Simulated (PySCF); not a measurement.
# C₂H₄OSSi: core binding energies at several levels of theory, part 4 of 4

PySCF 2.14.0. Atoms count from 0. The steps go on from the part before.

**8. Core-electron binding energies: SCAN, X2C**

The job: settings as JSON, then the geometry in Å.

```
{"job": {"kind": "xps", "basis": "def2-TZVP"}, "charge": 0, "multiplicity": 1}
C      2.210823    -0.215766    -0.405175
C      1.059653    -0.278600    -0.014428
Si    -0.681337    -0.356063     0.555990
O     -1.637930    -1.026299    -0.618132
S     -1.226616     1.634330     1.134904
H      3.229521    -0.161799    -0.747799
H     -0.850881    -1.223133     1.741575
H     -1.639341    -0.607356    -1.483944
H     -0.408472     2.223520     0.235656
```

Method: delta-SCF UKS SCAN, def2-TZVP on the ionised atom, pcseg-1 elsewhere, spin-free X2C.

What it wrote:

```text
ground state, core basis on atom 0 (C), 115 functions
  cycle   1  E = -842.91900397  |g| = 7.68e-01
  cycle   2  E = -842.66161276  |g| = 1.35e+00
  cycle   3  E = -843.03340840  |g| = 2.30e-01
  cycle   4  E = -843.04611050  |g| = 7.78e-02
  cycle   5  E = -843.04637762  |g| = 7.22e-02
  cycle   6  E = -843.04775408  |g| = 7.68e-03
  cycle   7  E = -843.04777109  |g| = 2.40e-03
  cycle   8  E = -843.04777182  |g| = 7.79e-04
  cycle   9  E = -843.04777382  |g| = 1.94e-04
  E(ground) = -843.10161111 Eh
hole in C 1s of atom 0
  cycle   1  E = -831.77961103  |g| = 1.46e+00
  cycle   2  E = -827.64962032  |g| = 2.43e+00
  cycle   3  E = -831.73760859  |g| = 9.16e-01
  cycle   4  E = -832.08676201  |g| = 7.12e-01
  cycle   5  E = -832.27907214  |g| = 3.47e-01
  cycle   6  E = -832.33871879  |g| = 7.89e-02
  cycle   7  E = -832.34165128  |g| = 4.58e-02
  cycle   8  E = -832.34304709  |g| = 1.77e-02
  cycle   9  E = -832.34337169  |g| = 9.70e-03
  cycle  10  E = -832.34352207  |g| = 6.11e-03
  cycle  11  E = -832.34364197  |g| = 3.52e-03
  cycle  12  E = -832.34367674  |g| = 1.43e-03
  cycle  13  E = -832.34368029  |g| = 6.93e-04
  cycle  14  E = -832.34368025  |g| = 2.16e-04
  E(ion) = -832.39638461 Eh   <S^2> = 0.8477   hole on atom = 1.000   binding energy = 291.304 eV
ground state, core basis on atom 1 (C), 115 functions
  cycle   1  E = -843.04939773  |g| = 3.50e-02
  cycle   2  E = -843.04721623  |g| = 9.64e-02
  cycle   3  E = -843.04969040  |g| = 8.43e-03
  cycle   4  E = -843.04971131  |g| = 2.02e-03
  cycle   5  E = -843.04971227  |g| = 8.40e-04
  cycle   6  E = -843.04971201  |g| = 2.78e-04
  E(ground) = -843.10321962 Eh
hole in C 1s of atom 1
  cycle   1  E = -831.79818395  |g| = 1.47e+00
  cycle   2  E = -828.75579058  |g| = 2.32e+00
  cycle   3  E = -831.88670323  |g| = 7.78e-01
  cycle   4  E = -832.14597584  |g| = 6.64e-01
  cycle   5  E = -832.31254966  |g| = 2.82e-01
  cycle   6  E = -832.35095216  |g| = 6.90e-02
  cycle   7  E = -832.35417328  |g| = 1.90e-02
  cycle   8  E = -832.35472146  |g| = 1.20e-02
  cycle   9  E = -832.35501859  |g| = 9.20e-03
  cycle  10  E = -832.35522362  |g| = 7.19e-03
  cycle  11  E = -832.35533057  |g| = 3.63e-03
  cycle  12  E = -832.35534746  |g| = 1.40e-03
  cycle  13  E = -832.35535104  |g| = 6.93e-04
  cycle  14  E = -832.35535142  |g| = 2.36e-04
  E(ion) = -832.40750515 Eh   <S^2> = 0.8579   hole on atom = 1.000   binding energy = 291.045 eV
ground state, core basis on atom 2 (Si), 117 functions
  cycle   1  E = -843.08326698  |g| = 6.99e-02
  cycle   2  E = -843.07892670  |g| = 1.41e-01
  cycle   3  E = -843.08383234  |g| = 4.42e-02
  cycle   4  E = -843.08433486  |g| = 6.44e-03
  cycle   5  E = -843.08434629  |g| = 1.64e-03
  cycle   6  E = -843.08434751  |g| = 7.90e-04
  cycle   7  E = -843.08434806  |g| = 2.42e-04
  E(ground) = -843.09527233 Eh
hole in Si 1s of atom 2
  cycle   1  E = -774.08495006  |g| = 2.95e+00
  cycle   2  E = -773.49209750  |g| = 2.05e+00
  cycle   3  E = -773.81894376  |g| = 1.35e+00
  cycle   4  E = -774.84271115  |g| = 5.62e-01
  cycle   5  E = -774.97012202  |g| = 2.81e-01
  cycle   6  E = -775.01508461  |g| = 6.13e-02
  cycle   7  E = -775.01744723  |g| = 2.64e-02
  cycle   8  E = -775.01785334  |g| = 8.60e-03
  cycle   9  E = -775.01787386  |g| = 4.88e-03
  cycle  10  E = -775.01788420  |g| = 1.09e-03
  cycle  11  E = -775.01788565  |g| = 3.85e-04
  E(ion) = -775.03813213 Eh   <S^2> = 0.7520   hole on atom = 1.000   binding energy = 1851.929 eV
hole in Si 2p of atom 2
  cycle   1  E = -838.76653911  |g| = 1.19e+00
  cycle   2  E = -838.10404824  |g| = 1.42e+00
  cycle   3  E = -838.71879669  |g| = 7.83e-01
  cycle   4  E = -839.03665506  |g| = 3.00e-01
  cycle   5  E = -839.07853857  |g| = 1.10e-01
  cycle   6  E = -839.08545278  |g| = 2.96e-02
  cycle   7  E = -839.08597360  |g| = 1.22e-02
  cycle   8  E = -839.08605064  |g| = 3.61e-03
  cycle   9  E = -839.08605469  |g| = 2.05e-03
  cycle  10  E = -839.08605740  |g| = 3.72e-04
  E(ion) = -839.11013071 Eh   <S^2> = 0.7514   hole on atom = 1.003   binding energy = 108.441 eV
  2p3/2 = 108.260 eV   2p1/2 = 108.872 eV
ground state, core basis on atom 3 (O), 115 functions
  cycle   1  E = -843.07452747  |g| = 5.22e-02
  cycle   2  E = -843.07316607  |g| = 9.71e-02
  cycle   3  E = -843.07497447  |g| = 1.32e-02
  cycle   4  E = -843.07498452  |g| = 1.13e-02
  cycle   5  E = -843.07501990  |g| = 1.20e-03
  cycle   6  E = -843.07501843  |g| = 4.03e-04
  E(ground) = -843.12476744 Eh
hole in O 1s of atom 3
  cycle   1  E = -822.45829245  |g| = 2.13e+00
  cycle   2  E = -820.36285235  |g| = 2.35e+00
  cycle   3  E = -822.80909060  |g| = 8.59e-01
  cycle   4  E = -823.07199007  |g| = 5.54e-01
  cycle   5  E = -823.14715230  |g| = 4.26e-01
  cycle   6  E = -823.24461809  |g| = 9.86e-02
  cycle   7  E = -823.25030599  |g| = 2.87e-02
  cycle   8  E = -823.25091205  |g| = 7.15e-03
  cycle   9  E = -823.25094378  |g| = 2.22e-03
  cycle  10  E = -823.25094579  |g| = 9.17e-04
  cycle  11  E = -823.25094674  |g| = 3.01e-04
  E(ion) = -823.30239451 Eh   <S^2> = 0.7612   hole on atom = 1.000   binding energy = 539.394 eV
ground state, core basis on atom 4 (S), 117 functions
  cycle   1  E = -843.06032385  |g| = 9.34e-02
  cycle   2  E = -843.05685148  |g| = 1.58e-01
  cycle   3  E = -843.06210681  |g| = 2.54e-02
  cycle   4  E = -843.06220134  |g| = 1.69e-02
  cycle   5  E = -843.06227582  |g| = 4.49e-03
  cycle   6  E = -843.06227957  |g| = 5.89e-04
  cycle   7  E = -843.06227847  |g| = 2.23e-04
  E(ground) = -843.10154235 Eh
hole in S 1s of atom 4
  cycle   1  E = -750.80167257  |g| = 3.44e+00
  cycle   2  E = -749.07559329  |g| = 2.22e+00
  cycle   3  E = -742.01361941  |g| = 2.86e+00
  cycle   4  E = -751.80879899  |g| = 3.44e-01
  cycle   5  E = -751.79894568  |g| = 4.21e-01
  cycle   6  E = -751.87448983  |g| = 9.16e-02
  cycle   7  E = -751.87439821  |g| = 9.86e-02
  cycle   8  E = -751.87922652  |g| = 3.59e-02
  cycle   9  E = -751.87988225  |g| = 8.48e-03
  cycle  10  E = -751.87992071  |g| = 1.21e-03
  cycle  11  E = -751.87992459  |g| = 4.59e-04
  E(ion) = -751.91284449 Eh   <S^2> = 0.7512   hole on atom = 1.000   binding energy = 2481.371 eV
hole in S 2p of atom 4
  cycle   1  E = -836.37132288  |g| = 1.46e+00
  cycle   2  E = -834.44171172  |g| = 1.72e+00
  cycle   3  E = -835.09526660  |g| = 1.62e+00
  cycle   4  E = -836.70908580  |g| = 3.56e-01
  cycle   5  E = -836.78775932  |g| = 1.53e-01
  cycle   6  E = -836.79480264  |g| = 1.26e-01
  cycle   7  E = -836.79965198  |g| = 6.52e-02
  cycle   8  E = -836.80166674  |g| = 2.80e-02
  cycle   9  E = -836.80206215  |g| = 4.61e-03
  cycle  10  E = -836.80207302  |g| = 1.49e-03
  cycle  11  E = -836.80207599  |g| = 3.72e-04
  E(ion) = -836.84903372 Eh   <S^2> = 0.7531   hole on atom = 1.001   binding energy = 170.139 eV
  2p3/2 = 169.883 eV   2p1/2 = 171.101 eV
```

It took 29 s on 1 thread of Arm Neoverse V1, shared host; peak memory 0.52 GiB.

Binding energies by hole, beside the orbital energy of the ground state; the difference holds orbital relaxation and, for a density functional, its self-interaction error:

```
       hole  stands for                   environment  ΔSCF (eV; 2p as the shell's mean)  −ε (eV)   ⟨S²⟩
  C1s on C0          C0        terminal alkyne carbon                             291.30    274.2  0.848
  C1s on C1          C1                 alkyne carbon                  291.05 (doubtful)    273.8  0.858
Si1s on Si2         Si2  silicon bonded to C, O, S, H                            1851.93   1795.8  0.752
Si2p on Si2         Si2  silicon bonded to C, O, S, H                             108.46     97.6  0.751
  O1s on O3          O3        oxygen bonded to Si, H                             539.39    517.0  0.761
  S1s on S4          S4        sulfur bonded to Si, H                            2481.37   2416.2  0.751
  S2p on S4          S4        sulfur bonded to Si, H                             170.29    158.4  0.753
```

Doubtful: the ion did not converge, its hole moved, or its ⟨S²⟩ is well above 0.75. Rows just under that mark are hardly safer.

With the spin-orbit splitting: Si2 2p3/2 108.26, 2p1/2 108.87 eV; S4 2p3/2 169.88, 2p1/2 171.10 eV. The table gives each 2p level as the mean over the whole 2p shell (two parts 2p3/2, one part 2p1/2), which differs a little from the single hole in the log.

**9. X-ray photoelectron lines: SCAN, non-relativistic**

Same as in step 8 but for these lines:

```diff
@@ -1,2 +1,2 @@
-{"job": {"kind": "xps", "basis": "def2-TZVP"}, "charge": 0, "multiplicity": 1}
+{"job": {"kind": "xps", "x2c": false}, "charge": 0, "multiplicity": 1}
 C      2.210823    -0.215766    -0.405175
```

Method: delta-SCF UKS SCAN, pcX-2 on the ionised atom, pcseg-1 elsewhere, non-relativistic.

What it wrote:

```text
ground state, core basis on atom 0 (C), 129 functions
  cycle   1  E = -841.31973093  |g| = 7.67e-01
  cycle   2  E = -841.06660132  |g| = 1.35e+00
  cycle   3  E = -841.43243879  |g| = 2.29e-01
  cycle   4  E = -841.44481916  |g| = 7.83e-02
  cycle   5  E = -841.44502233  |g| = 7.42e-02
  cycle   6  E = -841.44647200  |g| = 7.65e-03
  cycle   7  E = -841.44648974  |g| = 2.35e-03
  cycle   8  E = -841.44648832  |g| = 7.64e-04
  cycle   9  E = -841.44649068  |g| = 1.90e-04
  E(ground) = -841.50024805 Eh
hole in C 1s of atom 0
  cycle   1  E = -830.18003954  |g| = 1.50e+00
  cycle   2  E = -825.98774309  |g| = 2.60e+00
  cycle   3  E = -830.19270227  |g| = 9.00e-01
  cycle   4  E = -830.49132732  |g| = 7.45e-01
  cycle   5  E = -830.69525826  |g| = 3.49e-01
  cycle   6  E = -830.75725314  |g| = 7.96e-02
  cycle   7  E = -830.76003870  |g| = 5.00e-02
  cycle   8  E = -830.76156993  |g| = 1.99e-02
  cycle   9  E = -830.76194089  |g| = 1.00e-02
  cycle  10  E = -830.76210873  |g| = 6.62e-03
  cycle  11  E = -830.76222840  |g| = 3.19e-03
  cycle  12  E = -830.76225192  |g| = 1.61e-03
  cycle  13  E = -830.76225400  |g| = 6.67e-04
  cycle  14  E = -830.76225391  |g| = 2.02e-04
  E(ion) = -830.81504330 Eh   <S^2> = 0.8584   hole on atom = 1.000   binding energy = 290.759 eV
ground state, core basis on atom 1 (C), 129 functions
  cycle   1  E = -841.44760549  |g| = 5.02e-02
  cycle   2  E = -841.44564300  |g| = 9.18e-02
  cycle   3  E = -841.44764729  |g| = 2.93e-02
  cycle   4  E = -841.44787337  |g| = 6.67e-03
  cycle   5  E = -841.44789009  |g| = 1.33e-03
  cycle   6  E = -841.44788605  |g| = 3.60e-04
  E(ground) = -841.50134265 Eh
hole in C 1s of atom 1
  cycle   1  E = -830.19871829  |g| = 1.51e+00
  cycle   2  E = -827.10426017  |g| = 2.48e+00
  cycle   3  E = -830.34006295  |g| = 7.52e-01
  cycle   4  E = -830.53492425  |g| = 7.02e-01
  cycle   5  E = -830.73785601  |g| = 2.64e-01
  cycle   6  E = -830.76930208  |g| = 7.06e-02
  cycle   7  E = -830.77254061  |g| = 2.02e-02
  cycle   8  E = -830.77315191  |g| = 1.17e-02
  cycle   9  E = -830.77347546  |g| = 7.89e-03
  cycle  10  E = -830.77367308  |g| = 4.87e-03
  cycle  11  E = -830.77371176  |g| = 3.44e-03
  cycle  12  E = -830.77372028  |g| = 2.00e-03
  cycle  13  E = -830.77372253  |g| = 5.96e-04
  cycle  14  E = -830.77372229  |g| = 1.90e-04
  E(ion) = -830.82606901 Eh   <S^2> = 0.8665   hole on atom = 1.000   binding energy = 290.489 eV
ground state, core basis on atom 2 (Si), 140 functions
  cycle   1  E = -841.49065220  |g| = 4.61e-02
  cycle   2  E = -841.48859386  |g| = 9.52e-02
  cycle   3  E = -841.49092419  |g| = 2.65e-02
  cycle   4  E = -841.49109846  |g| = 5.96e-03
  cycle   5  E = -841.49111017  |g| = 1.85e-03
  cycle   6  E = -841.49110944  |g| = 5.75e-04
  cycle   7  E = -841.49110952  |g| = 1.58e-04
  E(ground) = -841.50278736 Eh
hole in Si 1s of atom 2
  cycle   1  E = -772.67862342  |g| = 4.32e+00
  cycle   2  E = -772.11407395  |g| = 2.42e+00
  cycle   3  E = -772.24058388  |g| = 1.51e+00
  cycle   4  E = -773.42155723  |g| = 7.31e-01
  cycle   5  E = -773.65217753  |g| = 3.56e-01
  cycle   6  E = -773.72178209  |g| = 7.97e-02
  cycle   7  E = -773.72521009  |g| = 4.29e-02
  cycle   8  E = -773.72636088  |g| = 1.25e-02
  cycle   9  E = -773.72640532  |g| = 6.80e-03
  cycle  10  E = -773.72642752  |g| = 1.47e-03
  cycle  11  E = -773.72642756  |g| = 4.66e-04
  E(ion) = -773.74624919 Eh   <S^2> = 0.7523   hole on atom = 1.000   binding energy = 1843.749 eV
hole in Si 2p of atom 2
  cycle   1  E = -837.17606081  |g| = 1.24e+00
  cycle   2  E = -836.52823358  |g| = 1.47e+00
  cycle   3  E = -837.15480215  |g| = 7.65e-01
  cycle   4  E = -837.45051832  |g| = 3.03e-01
  cycle   5  E = -837.49224811  |g| = 1.17e-01
  cycle   6  E = -837.50004183  |g| = 3.05e-02
  cycle   7  E = -837.50057561  |g| = 1.44e-02
  cycle   8  E = -837.50067874  |g| = 4.79e-03
  cycle   9  E = -837.50068496  |g| = 2.28e-03
  cycle  10  E = -837.50068832  |g| = 4.19e-04
  E(ion) = -837.52440320 Eh   <S^2> = 0.7516   hole on atom = 1.003   binding energy = 108.257 eV
  2p3/2 = 108.073 eV   2p1/2 = 108.691 eV
ground state, core basis on atom 3 (O), 129 functions
  cycle   1  E = -841.47389054  |g| = 6.19e-02
  cycle   2  E = -841.47323006  |g| = 7.07e-02
  cycle   3  E = -841.47401089  |g| = 2.87e-02
  cycle   4  E = -841.47413169  |g| = 1.15e-02
  cycle   5  E = -841.47416680  |g| = 2.80e-03
  cycle   6  E = -841.47416587  |g| = 3.92e-04
  E(ground) = -841.52392068 Eh
hole in O 1s of atom 3
  cycle   1  E = -820.87137728  |g| = 2.22e+00
  cycle   2  E = -818.72749281  |g| = 2.60e+00
  cycle   3  E = -821.31970184  |g| = 7.83e-01
  cycle   4  E = -821.47553752  |g| = 5.97e-01
  cycle   5  E = -821.60469239  |g| = 3.84e-01
  cycle   6  E = -821.68242915  |g| = 1.02e-01
  cycle   7  E = -821.68851710  |g| = 2.79e-02
  cycle   8  E = -821.68907507  |g| = 7.40e-03
  cycle   9  E = -821.68910832  |g| = 2.16e-03
  cycle  10  E = -821.68911074  |g| = 9.40e-04
  cycle  11  E = -821.68911139  |g| = 2.76e-04
  E(ion) = -821.74020801 Eh   <S^2> = 0.7618   hole on atom = 1.000   binding energy = 538.342 eV
ground state, core basis on atom 4 (S), 140 functions
  cycle   1  E = -841.47018803  |g| = 8.94e-02
  cycle   2  E = -841.46753724  |g| = 1.44e-01
  cycle   3  E = -841.47146670  |g| = 2.01e-02
  cycle   4  E = -841.47151184  |g| = 1.29e-02
  cycle   5  E = -841.47155080  |g| = 5.26e-03
  cycle   6  E = -841.47155635  |g| = 8.14e-04
  cycle   7  E = -841.47155684  |g| = 1.61e-04
  E(ground) = -841.51124604 Eh
hole in S 1s of atom 4
  cycle   1  E = -749.52422986  |g| = 5.03e+00
  cycle   2  E = -747.89670173  |g| = 2.55e+00
  cycle   3  E = -734.61766223  |g| = 3.34e+00
  cycle   4  E = -750.64059143  |g| = 4.08e-01
  cycle   5  E = -750.41986282  |g| = 7.62e-01
  cycle   6  E = -750.72192977  |g| = 1.17e-01
  cycle   7  E = -750.72445558  |g| = 9.34e-02
  cycle   8  E = -750.72864136  |g| = 2.46e-02
  cycle   9  E = -750.72891157  |g| = 8.08e-03
  cycle  10  E = -750.72894521  |g| = 1.06e-03
  cycle  11  E = -750.72894416  |g| = 4.34e-04
  E(ion) = -750.75937771 Eh   <S^2> = 0.7514   hole on atom = 1.000   binding energy = 2469.484 eV
hole in S 2p of atom 4
  cycle   1  E = -834.78884169  |g| = 1.52e+00
  cycle   2  E = -832.91396377  |g| = 1.78e+00
  cycle   3  E = -833.73402951  |g| = 1.52e+00
  cycle   4  E = -835.14726444  |g| = 3.39e-01
  cycle   5  E = -835.21483054  |g| = 1.47e-01
  cycle   6  E = -835.21583818  |g| = 1.54e-01
  cycle   7  E = -835.22510454  |g| = 7.02e-02
  cycle   8  E = -835.22759681  |g| = 2.26e-02
  cycle   9  E = -835.22782533  |g| = 5.06e-03
  cycle  10  E = -835.22783880  |g| = 1.40e-03
  cycle  11  E = -835.22783976  |g| = 4.14e-04
  E(ion) = -835.27452778 Eh   <S^2> = 0.7532   hole on atom = 1.001   binding energy = 169.710 eV
  2p3/2 = 169.450 eV   2p1/2 = 170.674 eV
```

It took 30 s on 1 thread of Arm Neoverse V1, shared host; peak memory 0.52 GiB.

Binding energies by hole, beside the orbital energy of the ground state; the difference holds orbital relaxation and, for a density functional, its self-interaction error:

```
       hole  stands for                   environment  ΔSCF (eV; 2p as the shell's mean)  −ε (eV)   ⟨S²⟩
  C1s on C0          C0        terminal alkyne carbon                  290.76 (doubtful)    274.2  0.858
  C1s on C1          C1                 alkyne carbon                  290.49 (doubtful)    273.8  0.867
Si1s on Si2         Si2  silicon bonded to C, O, S, H                            1843.75   1790.7  0.752
Si2p on Si2         Si2  silicon bonded to C, O, S, H                             108.28     97.6  0.752
  O1s on O3          O3        oxygen bonded to Si, H                             538.34    516.7  0.762
  S1s on S4          S4        sulfur bonded to Si, H                            2469.48   2407.7  0.751
  S2p on S4          S4        sulfur bonded to Si, H                             169.86    158.3  0.753
```

Doubtful: the ion did not converge, its hole moved, or its ⟨S²⟩ is well above 0.75.

With the spin-orbit splitting: Si2 2p3/2 108.07, 2p1/2 108.69 eV; S4 2p3/2 169.45, 2p1/2 170.67 eV. The table gives each 2p level as the mean over the whole 2p shell (two parts 2p3/2, one part 2p1/2), which differs a little from the single hole in the log.

**10. Summary of results**

The summary covers parts 1 to 4.

```
                                                        quantity                    value
                               Si1s binding energies, SCAN/pcX-2           Si2 1848.10 eV
                               Si2p binding energies, SCAN/pcX-2            Si2 108.23 eV
                                O1s binding energies, SCAN/pcX-2             O3 538.72 eV
                                S1s binding energies, SCAN/pcX-2            S4 2477.21 eV
                                S2p binding energies, SCAN/pcX-2             S4 169.83 eV
                               C1s binding energies, B3LYP/pcX-2  C0 291.05, C1 290.73 eV
                              Si1s binding energies, B3LYP/pcX-2           Si2 1846.77 eV
                              Si2p binding energies, B3LYP/pcX-2            Si2 108.25 eV
                               O1s binding energies, B3LYP/pcX-2             O3 538.52 eV
                               S1s binding energies, B3LYP/pcX-2            S4 2475.09 eV
                               S2p binding energies, B3LYP/pcX-2             S4 169.53 eV
                                C1s binding energies, PBE0/pcX-2  C0 290.53, C1 290.24 eV
                               Si1s binding energies, PBE0/pcX-2           Si2 1845.94 eV
                               Si2p binding energies, PBE0/pcX-2            Si2 107.93 eV
                                O1s binding energies, PBE0/pcX-2             O3 538.01 eV
                                S1s binding energies, PBE0/pcX-2            S4 2474.46 eV
                                S2p binding energies, PBE0/pcX-2             S4 169.35 eV
                                 C1s binding energies, PBE/pcX-2  C0 290.00, C1 289.77 eV
                                Si1s binding energies, PBE/pcX-2           Si2 1844.65 eV
                                Si2p binding energies, PBE/pcX-2            Si2 107.48 eV
                                 O1s binding energies, PBE/pcX-2             O3 537.69 eV
                                 S1s binding energies, PBE/pcX-2            S4 2473.08 eV
                                 S2p binding energies, PBE/pcX-2             S4 168.93 eV
                                 Si1s binding energies, HF/pcX-2           Si2 1849.28 eV
                                 Si2p binding energies, HF/pcX-2            Si2 107.98 eV
                                  O1s binding energies, HF/pcX-2             O3 538.18 eV
                                  S1s binding energies, HF/pcX-2            S4 2478.18 eV
                                  S2p binding energies, HF/pcX-2             S4 169.30 eV
                               Si1s binding energies, SCAN/pcX-1           Si2 1848.28 eV
                               Si2p binding energies, SCAN/pcX-1            Si2 108.53 eV
                                O1s binding energies, SCAN/pcX-1             O3 538.84 eV
                                S1s binding energies, SCAN/pcX-1            S4 2477.24 eV
                                S2p binding energies, SCAN/pcX-1             S4 169.96 eV
C1s binding energies, SCAN/def2-TZVP (standing for 1 of 2 atoms)             C0 291.30 eV
                           Si1s binding energies, SCAN/def2-TZVP           Si2 1851.93 eV
                           Si2p binding energies, SCAN/def2-TZVP            Si2 108.46 eV
                            O1s binding energies, SCAN/def2-TZVP             O3 539.39 eV
                            S1s binding energies, SCAN/def2-TZVP            S4 2481.37 eV
                            S2p binding energies, SCAN/def2-TZVP             S4 170.29 eV
             Si1s binding energies, SCAN/pcX-2, non-relativistic           Si2 1843.75 eV
             Si2p binding energies, SCAN/pcX-2, non-relativistic            Si2 108.28 eV
              O1s binding energies, SCAN/pcX-2, non-relativistic             O3 538.34 eV
              S1s binding energies, SCAN/pcX-2, non-relativistic            S4 2469.48 eV
              S2p binding energies, SCAN/pcX-2, non-relativistic             S4 169.86 eV
```

Single values in the summary come from the first sound run of each kind (SCAN/pcX-2), which need not be the best level. At B3LYP/pcX-2: The C1s levels kept as sound span 0.32 eV, from C1 (alkyne carbon) up to C0 (terminal alkyne carbon). At PBE0/pcX-2: The C1s levels kept as sound span 0.29 eV, from C1 (alkyne carbon) up to C0 (terminal alkyne carbon). At PBE/pcX-2: The C1s levels kept as sound span 0.22 eV, from C1 (alkyne carbon) up to C0 (terminal alkyne carbon).
